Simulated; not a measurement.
# AlN: a trial structure relaxed, part 3 of 3

The task: take a trial cell of AlN to zero force and stress.

DFT PBE, scalar-relativistic, plane waves, PAW. The steps go on from the part before.

**5. Spin check on a coarse mesh**

Contents of input.yaml:

```yaml
crystal:
  lattice:
    - [0.0, 2.8240142471, 2.8240142471]
    - [2.8240142471, 0.0, 2.8240142471]
    - [2.8240142471, 2.8240142471, 0.0]
  atoms:
    - { symbol: Al, position: [0.25, 0.25, 0.25] }
    - { symbol: Al, position: [0.0, 0.0, 0.0] }
    - { symbol: "N", position: [0.5, 0.5, 0.5], spin: 1.0 }
    - { symbol: "N", position: [0.75, 0.75, 0.75], spin: 1.0 }
basis:
  ecutwfc: 420
kpoints:
  mp_grid: { grid: [6, 6, 6] }
hamiltonian:
  xc: pbe
scf:
  occupations: { method: gaussian, width: 0.1 }
  lower_state_search: "off"
output:
  forces: true
  stress: true
  eigenvalues: true
  populations: true
magnetization:
  spin_polarized: true
```

Run with:

```sh
> dft run input.yaml --threads 1 --pin off --max-ram 2560MiB --backend cpu --events-out ev --progress --plain --runs-dir out
```

Standard output (excerpt; [...] marks lines left out):

```text
[...]
SCF converged after 19 iterations
Magnetization: 0.0000 μB (8.0000 up, 8.0000 down)
Absolute magnetization: 0.0000 μB (∫|ρ↑−ρ↓|)
Spin contamination: 0.0000 ħ² per cell (⟨S²⟩ above its minimum at these occupations)
[...]
  P = ⅓ Tr σ = -0.0130 GPa (-0.130 kbar)
--- Band table (eV; the first three rows and the last of 32) ---
  k-point 0 ↑: bands = ["-7.7694", "-2.7308", "4.0022", "5.4259", "5.4259", "5.4259", "6.1235", "6.1235", "6.1235", "10.4984", "10.4984", "10.4984", "15.0365"]
[...]
--- Löwdin populations: 4 sites ---
  site symbol       q [e]    m [muB]
     0     Al      2.4632    -0.0000
     1     Al      2.4632    -0.0000
     2      N      5.4620     0.0000
     3      N      5.4620     0.0000
  spilling = 0.009355 (of n_electrons = 16.000000)
```

It took 5.8 s on 1 thread of Intel Xeon at 2.70GHz, shared host; peak memory 0.3 GiB.

Site by site:

```
atom  Löwdin electrons
 Al1              2.46
 Al2              2.46
  N3              5.46
  N4              5.46
```

The same cell is solved with trial moments on N. The largest site moment that stays is 0.00 μB and the cell's total 0.00 μB. The workflow keeps spin only above 0.25 μB on a site, so the next run goes without spin.

**6. Final relaxation**

The end of the coarse run is made exact in the group found at a tolerance of 0.06 Å and reduced to its primitive cell.

Contents of input.yaml:

```yaml
crystal:
  lattice:
    - [0.0, 2.8240142471, 2.8240142471]
    - [2.8240142471, 0.0, 2.8240142471]
    - [2.8240142471, 2.8240142471, 0.0]
  atoms:
    - { symbol: Al, position: [0.25, 0.25, 0.25] }
    - { symbol: Al, position: [0.0, 0.0, 0.0] }
    - { symbol: "N", position: [0.5, 0.5, 0.5] }
    - { symbol: "N", position: [0.75, 0.75, 0.75] }
basis:
  ecutwfc: 420
kpoints:
  mp_grid: { grid: [14, 14, 14] }
hamiltonian:
  xc: pbe
scf:
  occupations: { method: gaussian, width: 0.1 }
output:
  forces: true
  stress: true
  eigenvalues: true
  write_density: true
  write_potential: true
  elf: true
  volumetric_format: npy
relax:
  adjacent_minimum: "off"
  f_tol: 0.01
  max_steps: 80
  cell: { stress_tol: 0.05 }
```

Run with:

```sh
> dft run input.yaml --threads 1 --pin off --max-ram 2560MiB --backend cpu --events-out ev --progress --plain --runs-dir out
```

Standard output:

```text
Warning: RAYON_NUM_THREADS=1 ignored (pool sized by the plan → 1); use --threads N
Engine: dft, x86_64-unknown-linux-gnu
Pseudopotentials: kind: paw
Pseudopotential: Al, paw, valence charge 3, recommended cutoff 420 eV (normal), Al.paw
Pseudopotential: N, paw, valence charge 5, recommended cutoff 420 eV (normal), N.paw
Functional definition: PBE
  parameter kappa = 0.804
  parameter beta = 0.06672455060314922
  exchange = pbe_x(kappa = kappa, mu = beta*pi^2/3)
  correlation = pbe_c(beta = beta)
Crystal: 4 atoms, lattice volume = 45.043 Å³
Basis set: ecut = 420 eV, 893 PW (Γ), exchange–correlation on 54×54×54 points (8 copies of the dense FFT grid, shifted against one another)
Bands: 12, of which v1, the nominal top of the filled ones, is band 8 counted from 1 (7 counted from 0)
Symmetry: 48 space group operations
Space group: Fd-3m (ITA 227), of the structure as read, at distance tolerance 3.6e-5 Å
k-points: 104 of 2744
Non-local potential: Al, projectors of the file, l = 0: 2, l = 1: 2, l = 2: 1
Non-local potential: N, projectors of the file, l = 0: 2, l = 1: 2, l = 2: 1
PAW form: soft (Blöchl's): semilocal exchange-correlation on the pseudo side does not see the compensation charge
PAW one-centre angular grid: Al, 110 points (default); XC on 64 Gauss nodes
PAW one-centre angular grid: N, 110 points (default); XC on 64 Gauss nodes
Initial density: superposition of atomic densities (neutral atoms: chi_scale 0, normalization atom), corrected by the library's trained network
Initial wavefunctions: pseudopotential atomic-orbital guess
Functional: x = pbe(κ = 0.804, μ = 0.2195149727645171), c = pbe(β = 0.06672455060314922)
SCF iter   1: F=—  HF=-1836.127658 eV  |F-HF|=—  |Δ(HF+E_count)|=         —  Δρ=2.10e-3  dr2=3.06e-3  ethr=1.77e-3  ⟨swp⟩=5.1  Hψ=7826  notcnv=0
preconditioner: auto → Kerker (q_TF=auto, 2.296 Å⁻¹)  [metal: Δε(μ)=0.013 eV  Ē_g=8.011 eV  σ=0.100 eV  W_gap=0.07  n_scr=14 (ndim 8)  ℏωp=22.1 eV  f_vac=0.000  D(μ)=1.83/eV (n_scr^D=14)]
SCF iter   2: F=—  HF=-1836.126722 eV  |F-HF|=—  |Δ(HF+E_count)|=   9.36e-4  Δρ=1.07e-3  dr2=7.98e-4  ethr=1.91e-5  ⟨swp⟩=1.5  Hψ=2188  notcnv=0
SCF iter   3: F=—  HF=-1836.126693 eV  |F-HF|=—  |Δ(HF+E_count)|=   2.86e-5  Δρ=1.84e-4  dr2=1.76e-5  ethr=4.99e-6  ⟨swp⟩=1.7  Hψ=1673  notcnv=0
SCF iter   4: F=—  HF=-1836.126704 eV  |F-HF|=—  |Δ(HF+E_count)|=   1.15e-5  Δρ=3.62e-5  dr2=2.60e-7  ethr=1.10e-7  ⟨swp⟩=2.3  Hψ=2106  notcnv=0
iter 5 did not close the SCF: its close was put off for the readings that it lacked (scf_convergence_deferred on its scf_iter line)
SCF iter   5: F=-1836.126705 eV  HF=-1836.126705 eV  |F-HF|=6.13e-9  |Δ(HF+E_count)|=   3.64e-8  Δρ=9.50e-6  dr2=2.74e-8  ethr=1.63e-9  ⟨swp⟩=1.0  Hψ=1246  notcnv=0
SCF iter   6: F=-1836.126705 eV  HF=-1836.126705 eV  |F-HF|=5.87e-10  |Δ(HF+E_count)|=   3.53e-9  Δρ=1.34e-6  dr2=1.11e-9  ethr=1.71e-10  ⟨swp⟩=5.0  Hψ=6151  notcnv=0
SCF 1 converged in 6 iterations: F = -1836.126705 eV  dr2 = 1.11e-9
relax step   1: F+E_penalty+E_count = -1836.12670451 eV  Δ(F+E_penalty+E_count) = +0.000e0 eV  max|allowed force component| = 9.252e-17 eV/Å  Δτ_max = 0.0000 Å  P = +0.089 GPa  Ω = 45.043 Å³  (6 SCF iters, dr2 threshold 1.00e-7 eV, accepted)
Crystal: 4 atoms, lattice volume = 45.068 Å³
Initial density: handed on by an earlier stage of this run
Initial wavefunctions: those handed on with the density
iter 1 solved again at ethr=9.70e-9 eV; its pass at ethr=3.10e-3 eV (dr2=1.55e-6 eV) is discarded
SCF iter   1: F=—  HF=-1836.126634 eV  |F-HF|=—  |Δ(HF+E_count)|=         —  Δρ=5.16e-5  dr2=1.58e-6  ethr=9.70e-9  ⟨swp⟩=1.2  Hψ=7522  notcnv=0
preconditioner: auto → Kerker (q_TF=auto, 2.296 Å⁻¹)  [metal: Δε(μ)=0.021 eV  Ē_g=8.001 eV  σ=0.100 eV  W_gap=0.12  n_scr=14 (ndim 8)  ℏωp=22.1 eV  f_vac=0.000  D(μ)=1.83/eV (n_scr^D=14)]
SCF iter   2: F=—  HF=-1836.126651 eV  |F-HF|=—  |Δ(HF+E_count)|=   1.66e-5  Δρ=2.23e-5  dr2=3.06e-7  ethr=9.70e-9  ⟨swp⟩=1.0  Hψ=1248  notcnv=0
iter 3 did not close the SCF: its close was put off for the readings that it lacked (scf_convergence_deferred on its scf_iter line)
SCF iter   3: F=-1836.126651 eV  HF=-1836.126651 eV  |F-HF|=2.48e-9  |Δ(HF+E_count)|=   6.11e-8  Δρ=3.76e-6  dr2=5.88e-9  ethr=1.91e-9  ⟨swp⟩=2.0  Hψ=1690  notcnv=0
iter 4 did not close the SCF: its close was put off for the readings that it lacked (scf_convergence_deferred on its scf_iter line)
SCF iter   4: F=-1836.126651 eV  HF=-1836.126651 eV  |F-HF|=6.80e-11  |Δ(HF+E_count)|=   1.04e-9  Δρ=5.42e-7  dr2=1.19e-10  ethr=3.68e-11  ⟨swp⟩=2.0  Hψ=2044  notcnv=0
iter 5 did not close the SCF: its close was put off for the readings that it lacked (scf_convergence_deferred on its scf_iter line)
SCF iter   5: F=-1836.126651 eV  HF=-1836.126651 eV  |F-HF|=4.77e-12  |Δ(HF+E_count)|=  3.02e-11  Δρ=1.36e-7  dr2=8.50e-12  ethr=1.00e-12  ⟨swp⟩=1.0  Hψ=1260  notcnv=0
SCF iter   6: F=-1836.126651 eV  HF=-1836.126651 eV  |F-HF|=2.27e-13  |Δ(HF+E_count)|=  1.59e-12  Δρ=1.19e-8  dr2=4.42e-14  ethr=1.00e-12  ⟨swp⟩=3.7  Hψ=4690  notcnv=0
SCF 2 converged in 6 iterations: F = -1836.126651 eV  dr2 = 4.42e-14
relax step   2: F+E_penalty+E_count = -1836.12665076 eV  Δ(F+E_penalty+E_count) = +5.375e-5 eV  max|allowed force component| = 4.094e-16 eV/Å  Δτ_max = 0.0000 Å  P = +0.024 GPa  Ω = 45.068 Å³  energy of the carried Pulay correction = -6.235e-5 eV  (6 SCF iters, accepted)
Initial wavefunctions: pseudopotential atomic-orbital guess (no wavefunctions were taken with the density)
iter 1 solved again at ethr=1.05e-8 eV; its pass at ethr=3.10e-3 eV (dr2=1.68e-6 eV) is discarded
SCF iter   1: F=—  HF=-1836.126771 eV  |F-HF|=—  |Δ(HF+E_count)|=         —  Δρ=5.31e-6  dr2=2.69e-9  ethr=1.05e-8  ⟨swp⟩=3.1  Hψ=11670  notcnv=0
preconditioner: auto → Kerker (q_TF=auto, 2.296 Å⁻¹)  [metal: Δε(μ)=0.021 eV  Ē_g=8.002 eV  σ=0.100 eV  W_gap=0.12  n_scr=14 (ndim 8)  ℏωp=22.1 eV  f_vac=0.000  D(μ)=1.83/eV (n_scr^D=14)]
SCF iter   2: F=—  HF=-1836.126788 eV  |F-HF|=—  |Δ(HF+E_count)|=   1.68e-5  Δρ=3.33e-6  dr2=1.88e-9  ethr=1.68e-11  ⟨swp⟩=2.0  Hψ=2109  notcnv=0
SCF iter   3: F=—  HF=-1836.126788 eV  |F-HF|=—  |Δ(HF+E_count)|=   1.24e-9  Δρ=1.19e-6  dr2=1.47e-10  ethr=1.18e-11  ⟨swp⟩=2.0  Hψ=2089  notcnv=0
iter 4 did not close the SCF: its close was put off for the readings that it lacked (scf_convergence_deferred on its scf_iter line)
SCF iter   4: F=-1836.126788 eV  HF=-1836.126788 eV  |F-HF|=2.50e-12  |Δ(HF+E_count)|=  3.36e-10  Δρ=1.54e-7  dr2=3.69e-12  ethr=1.00e-12  ⟨swp⟩=2.0  Hψ=2085  notcnv=0
iter 5 did not close the SCF: its close was put off for the readings that it lacked (scf_convergence_deferred on its scf_iter line)
SCF iter   5: F=-1836.126788 eV  HF=-1836.126788 eV  |F-HF|=9.09e-13  |Δ(HF+E_count)|=  3.87e-12  Δρ=2.19e-8  dr2=4.07e-13  ethr=1.00e-12  ⟨swp⟩=1.0  Hψ=1248  notcnv=0
iter 6 did not close the SCF: its close was put off for the readings that it lacked (scf_convergence_deferred on its scf_iter line)
SCF iter   6: F=-1836.126788 eV  HF=-1836.126788 eV  |F-HF|=0.00e0  |Δ(HF+E_count)|=  2.27e-13  Δρ=1.10e-8  dr2=9.51e-14  ethr=1.00e-12  ⟨swp⟩=1.0  Hψ=1248  notcnv=0
iter 7 did not close the SCF: its close was put off for the readings that it lacked (scf_convergence_deferred on its scf_iter line)
SCF iter   7: F=-1836.126788 eV  HF=-1836.126788 eV  |F-HF|=4.55e-13  |Δ(HF+E_count)|=    0.00e0  Δρ=4.03e-9  dr2=9.97e-15  ethr=1.00e-12  ⟨swp⟩=1.0  Hψ=1248  notcnv=0
SCF iter   8: F=-1836.126788 eV  HF=-1836.126788 eV  |F-HF|=4.55e-13  |Δ(HF+E_count)|=    0.00e0  Δρ=1.67e-9  dr2=1.76e-15  ethr=1.00e-12  ⟨swp⟩=2.0  Hψ=3368  notcnv=0
SCF 3 converged in 8 iterations: F = -1836.126788 eV  dr2 = 1.76e-15
relax step   3: F+E_penalty+E_count = -1836.12678820 eV  Δ(F+E_penalty+E_count) = -1.374e-4 eV  max|allowed force component| = 3.030e-16 eV/Å  Δτ_max = 0.0000 Å  P = +0.027 GPa  Ω = 45.068 Å³  stress off target by 2.74e-2 GPa  SCF on the basis re-selected at this cell (its energy is not comparable with the rows above)  (8 SCF iters)
basis re-selected at this cell: Δ(F+E_penalty+E_count) = -1.374e-4 eV, ΔP = +0.003 GPa vs the last step (what re-selecting the basis moved, of the pressure what is left beyond the Pulay correction that the steps carried, after the strain that the cell walked since its last selection, with what the two solves' SCF thresholds leave and, on support functions, any second-order correction that the steps lacked; it is no measure of the basis error at this ecutwfc). This SCF's stress stands 2.74e-2 GPa from its target on what of the cell is left free (relax.cell.stress_tol is 5.00e-2 GPa) and its largest allowed force component is 3.03e-16 eV/Å (relax.f_tol is 1.00e-2 eV/Å): within both
SCF converged after 8 iterations
Free energy (F): -1836.126788 eV
Harris-Foulkes:  -1836.126788 eV  (|F-HF|=4.55e-13)
Internal energy: -1836.117648 eV  (E = F + TS)
E sigma→0 (E₀):  -1836.122218 eV
Entropy (-TS):   -0.009140 eV (-2.285 meV/atom)
Fermi energy:    8.326727 eV
--- Per-component energies (eV) ---
  E_band       = 36.931761
  E_kinetic    = 290.120292
  E_local      = -375.415670  (includes V_loc(G=0)·N_el)
  E_nonlocal   = 115.509146
  E_hartree    = 127.175176
  E_xc         = -196.081820
  E_vxc        = -205.866024  (∫ρ·V_xc dr)
  E_paw        = -1185.907358  (= ΣΔE_a)
  E_vpaw       = -41.766485  (= ΣTr[D̂ρ^β])
  E_aug_tail   = 0.000152  (compensation charges beyond the density's cutoff)
  E_ewald      = -611.517565
  E_smearing   = -0.009140  (= −TS)
  E_closure    = 0.000000  (closes the sum)
  Σ components = -1836.126788   (vs F -1836.126788, Δ=0.00e0)
--- Forces (eV/Å), atoms counted from 1 ---
  atom   1  Al     0.00000000     0.00000000     0.00000000
  atom   2  Al    -0.00000000    -0.00000000    -0.00000000
  atom   3  N     -0.00000000    -0.00000000    -0.00000000
  atom   4  N      0.00000000     0.00000000     0.00000000
  max |Σ_I F_I| component: 8.33e-17 eV/Å
--- Stress (GPa, compression-positive) ---
        0.027410      -0.000000      -0.000000
       -0.000000       0.027410      -0.000000
       -0.000000      -0.000000       0.027410
  P = ⅓ Tr σ = 0.0274 GPa (0.274 kbar)
--- Band table (eV; the first three rows and the last of 104) ---
  k-point 0: bands = ["-7.7792", "-2.7501", "3.9944", "5.4121", "5.4121", "5.4121", "6.1116", "6.1116", "6.1116", "10.4950", "10.4950", "10.4950"]
  k-point 1: bands = ["-7.7323", "-2.8046", "3.7112", "5.1859", "5.2643", "5.2643", "6.2682", "6.2682", "6.7016", "10.4049", "10.4049", "10.4070"]
  k-point 2: bands = ["-7.5938", "-2.9639", "3.0038", "5.0071", "5.0071", "5.2744", "6.5292", "6.5292", "7.4950", "10.2324", "10.2324", "10.2499"]
  k-point 103: bands = ["-5.2365", "-5.2365", "1.1533", "1.1533", "5.2125", "5.2125", "7.4229", "7.4229", "9.9624", "9.9624", "11.7104", "11.7104"]
--- Relaxed structure (2 steps of the walk, 2 accepted, 1 SCFs on fresh bases) ---
  F+E_penalty+E_count = -1836.12678820 eV   max|allowed force component| = 3.030e-16 eV/Å   (the final SCF, on the basis selected at the relaxed cell)
  cell:  # Å, volume = 45.0677 Å³
    - [2.2929174148030154e-34, 2.824524112390387, 2.824524112390387]
    - [2.824524112390387, 1.528611609868677e-34, 2.824524112390387]
    - [2.824524112390387, 2.824524112390387, 7.643058049343385e-35]
  atoms:
    - { symbol: Al, position: [0.24999999999999997, 0.24999999999999997, 0.24999999999999997] }
    - { symbol: Al, position: [-8.382708736002173e-35, 4.830713508882608e-35, 2.557436563526087e-35] }
    - { symbol: N, position: [0.49999999999999994, 0.49999999999999994, 0.49999999999999994] }
    - { symbol: N, position: [0.7499999999999999, 0.7499999999999999, 0.7499999999999999] }
```

Wall time 18 s (1 thread of Intel Xeon at 2.70GHz, shared host); peak memory 0.38 GiB.

Step by step:

```csv
step,E - E(step 1) (eV/cell),largest force component (eV/Å),pressure (GPa),volume (Å³)
1,0.0000,0.0000,0.09,45.04
2,0.0001,0.0000,0.02,45.07
3,-0.0001,0.0000,0.03,45.07
```

Step 1 is the start. Step 3 repeats the geometry before it on a plane-wave basis chosen anew for that cell, so its energy need not be comparable with the rows above.

Lengths and angles in the start's conventional setting:

|  | before | after | change |
| --- | --- | --- | --- |
| a (Å) | 5.648 | 5.649 | 0.0 % |
| b (Å) | 5.648 | 5.649 | 0.0 % |
| c (Å) | 5.648 | 5.649 | 0.0 % |
| volume (Å³/atom) | 11.26 | 11.27 | +0.1 % |
| shortest distance (Å) | 2.446 | 2.446 | 0.0 % |
| space group (0.01 Å) | Fd-3m | Fd-3m | same |

Forces and stress were held to the start's 48 operations: a distortion of lower symmetry was not tested.

The maps below are laid out on this run's own conventional cell (a, b, c = 5.649, 5.649, 5.649 Å).

Density in a lattice plane of the grid's cell (edges 5.65 and 5.65 Å, at 0.000 of the third edge), which holds Al and N.

Ten even steps from '0' (0.07 e/Å³) to '9' (3.54 e/Å³):
```
000000000247974200000000
000000000123432100000000
000000000001110000000000
000000000000000000000000
000000000000000000000000
000000000000000000000000
110000000000000000000001
432100000000000000000123
974200000000000000000247
996210000000000000001269
974200000000000000000247
432100000000000000000123
110000000000000000000001
000000000000000000000000
000000000000000000000000
000000000000000000000000
000000000001110000000000
000000000123432100000000
000000000247974200000000
000000001269996210000000
```
Columns run along the first of these edges and rows up along the second, over one cell in 24 and 20 even steps from the bottom left corner. Atoms in the plane (fractional): Al at (0.00, 0.00), Al at (0.50, 0.50), N at (0.00, 0.50), N at (0.50, 0.00).

ELF in the same plane.

Values, 12 rows by 12 columns:
```
0.07 0.24 0.46 0.21 0.41 0.80 0.73 0.80 0.41 0.21 0.46 0.24
0.39 0.46 0.38 0.21 0.19 0.41 0.57 0.41 0.19 0.21 0.38 0.46
0.20 0.21 0.21 0.20 0.21 0.21 0.20 0.21 0.21 0.20 0.21 0.21
0.57 0.41 0.19 0.21 0.38 0.46 0.39 0.46 0.38 0.21 0.19 0.41
0.73 0.80 0.41 0.21 0.46 0.24 0.07 0.24 0.46 0.21 0.41 0.80
0.07 0.73 0.57 0.20 0.39 0.07 0.34 0.07 0.39 0.20 0.57 0.73
0.73 0.80 0.41 0.21 0.46 0.24 0.07 0.24 0.46 0.21 0.41 0.80
0.57 0.41 0.19 0.21 0.38 0.46 0.39 0.46 0.38 0.21 0.19 0.41
0.20 0.21 0.21 0.20 0.21 0.21 0.20 0.21 0.21 0.20 0.21 0.21
0.39 0.46 0.38 0.21 0.19 0.41 0.57 0.41 0.19 0.21 0.38 0.46
0.07 0.24 0.46 0.21 0.41 0.80 0.73 0.80 0.41 0.21 0.46 0.24
0.34 0.07 0.39 0.20 0.57 0.73 0.07 0.73 0.57 0.20 0.39 0.07
```
Columns run along the first of these edges and rows up along the second, over one cell in 12 and 12 even steps from the bottom left corner. Atoms in the plane (fractional): Al at (0.00, 0.00), Al at (0.50, 0.50), N at (0.00, 0.50), N at (0.50, 0.00).

Both are smooth fields of the valence electrons: close to the nuclei they are not physical.

The highest ELF values outside the cores: 0.85 in the shell around N, 0.7 Å from N; 0.75 on the Al–Al line, 1.0 Å from Al.

**7. Summary of results**

What follows sums up all 3 parts. Changes of volume or cell count from the first structure of part 1.

| quantity | value |
| --- | --- |
| symmetry at the end (tolerance 0.05 Å) | space group Fd-3m (No. 227) |
| conventional cell | a = 5.649 Å, b = 5.649 Å, c = 5.649 Å, α = 90.00°, β = 90.00°, γ = 90.00° |
| volume | 11.27 Å³/atom |
| energy over the elements (uncorrected; H, N, O, F and Cl as molecules) | +1.73 eV/atom |
| gap on the mesh | none (metal) |

What this shows: The space group Fd-3m (No. 227) is kept, and the volume per atom shrinks by 25.6 % from the first guess. The formation energy is positive, so the separate elements lie lower. No finished test with a distortion of lower symmetry is shown, so the end may be a saddle point. A spin-polarised run here lost its starting moments, which speaks against magnetism, though one start doesn't rule it out. Other magnetic orders were not searched.
